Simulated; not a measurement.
# H3PtPb: what a guessed cell relaxes into, part 2 of 2

Aim: relax a trial structure of H3PtPb and see where it ends.

DFT PBE, scalar-relativistic, plane waves, PAW.

### Step 4. Relaxation on the finer mesh

The end of the coarse run is made exact in the group found at a tolerance of 0.06 Å and reduced to its primitive cell.

Input file input.yaml:

```yaml
crystal:
  lattice:
    - [1.8811504212, 1.086082702, 4.7342635503]
    - [-1.8811504212, 1.086082702, 4.7342635503]
    - [0.0, -2.1721654041, 4.7342635503]
  atoms:
    - { symbol: H, position: [0.5, 0.5, 0.0] }
    - { symbol: H, position: [0.0, 0.5, 0.5] }
    - { symbol: H, position: [0.5, 0.0, 0.5] }
    - { symbol: Pt, position: [0.0, 0.0, 0.0] }
    - { symbol: Pb, position: [0.5, 0.5, 0.5] }
basis:
  ecutwfc: 420
kpoints:
  mp_grid: { grid: [12, 12, 12] }
hamiltonian:
  xc: pbe
scf:
  occupations: { method: gaussian, width: 0.1 }
output:
  forces: true
  stress: true
  eigenvalues: true
relax:
  adjacent_minimum: "off"
  f_tol: 0.01
  max_steps: 80
  cell: { stress_tol: 0.05 }
```

Command:

```console
dft run input.yaml --threads 1 --pin off --max-ram 2560MiB --backend cpu --events-out ev --progress --plain --runs-dir out
```

Standard output, shortened:

```text
Warning: RAYON_NUM_THREADS=1 ignored (pool sized by the plan → 1); use --threads N
[...]
Pseudopotentials: kind: paw
Pseudopotential: H, paw, valence charge 1, recommended cutoff 420 eV (normal), H.paw
Pseudopotential: Pt, paw, valence charge 18, recommended cutoff 420 eV (normal), Pt.paw
Pseudopotential: Pb, paw, valence charge 14, recommended cutoff 420 eV (normal), Pb.paw
Functional definition: PBE
[...]
Crystal: 5 atoms, lattice volume = 58.035 Å³
Basis set: ecut = 420 eV, 1167 PW (Γ), exchange–correlation on 72×72×72 points (8 copies of the dense FFT grid, shifted against one another)
Bands: 23, of which v1, the nominal top of the filled ones, is band 18 counted from 1 (17 counted from 0)
Symmetry: 12 space group operations
Space group: R-3m (ITA 166), of the structure as read, at distance tolerance 3.9e-5 Å
k-points: 189 of 1728
[...]
        0.000000      -0.040339      -0.000000
        0.000000      -0.000000       0.041441
  P = ⅓ Tr σ = -0.0131 GPa (-0.131 kbar)
--- Band table (eV; the first three rows and the last of 189) ---
[... band rows left out ...]
[...]
--- Relaxed structure (2 steps of the walk, 2 accepted, 1 SCFs on fresh bases) ---
  F+E_penalty+E_count = -24475.89582042 eV   max|allowed force component| = 1.093e-28 eV/Å   (the final SCF, on the basis selected at the relaxed cell)
  cell:  # Å, volume = 58.0713 Å³
    - [1.8779742994160902, 1.084248967282345, 4.753259441337765]
    - [-1.8779742994160902, 1.084248967282345, 4.753259441337765]
    - [-7.2877757645394105e-34, -2.168497934614891, 4.753259441326315]
  atoms:
    - { symbol: H, position: [0.49999999999999994, 0.49999999999999994, 0.0] }
    - { symbol: H, position: [5.551115123125783e-17, 0.5, 0.49999999999999994] }
    - { symbol: H, position: [0.5, 5.551115123125783e-17, 0.49999999999999994] }
    - { symbol: Pt, position: [-1.0557403612295032e-35, 3.093320772184774e-36, 1.6956238249655646e-35] }
    - { symbol: Pb, position: [0.5, 0.5, 0.4999999999999999] }
```

Run time: 99 s. Hardware: 1 thread of Intel Xeon at 2.50GHz (Skylake/Cascade Lake), shared host; peak memory 0.56 GiB.

Step by step:

```
step  energy from step 1 (eV/cell)  largest force component (eV/Å)  pressure (GPa)  volume (Å³)
   1                        0.0000                          0.0000           -0.05        58.04
   2                       -0.0004                          0.0000           -0.01        58.07
   3                       -0.0004                          0.0000           -0.01        58.07
```

Step 1 is the start. Step 3 repeats the geometry before it on a plane-wave basis chosen anew for that cell, so its energy need not be comparable with the rows above.

Lengths and angles in the start's conventional setting:

|  | before | after | change |
| --- | --- | --- | --- |
| a (Å) | 3.762 | 3.756 | -0.2 % |
| b (Å) | 3.762 | 3.756 | -0.2 % |
| c (Å) | 14.203 | 14.260 | +0.4 % |
| volume (Å³/atom) | 11.61 | 11.61 | +0.1 % |
| shortest distance (Å) | 1.881 | 1.878 | -0.2 % |
| space group (0.01 Å) | R-3m | R-3m | same |

The run keeps the 12 symmetry operations of the start, so it could not have lowered the symmetry.

### Step 5. Results

What follows sums up all 2 parts. Changes of volume or cell count from the first structure of part 1.

```
                                                              quantity                                                                        value
                                symmetry at the end (tolerance 0.05 Å)                                                   space group R-3m (No. 166)
                                                     conventional cell  a = 3.756 Å, b = 3.756 Å, c = 14.260 Å, α = 90.00°, β = 90.00°, γ = 120.00°
                                                                volume                                                                11.61 Å³/atom
energy over the elements (uncorrected; H, N, O, F and Cl as molecules)                                                                +0.23 eV/atom
                                                       gap on the mesh                                                                 none (metal)
```

In words: The space group R-3m (No. 166) is kept, and the volume per atom shrinks by 8.8 % from the first guess. With a positive formation energy it can't be a ground state. No finished test with a distortion of lower symmetry is shown, so the end may be a saddle point. The runs treat Pb, Pt without spin-orbit coupling.
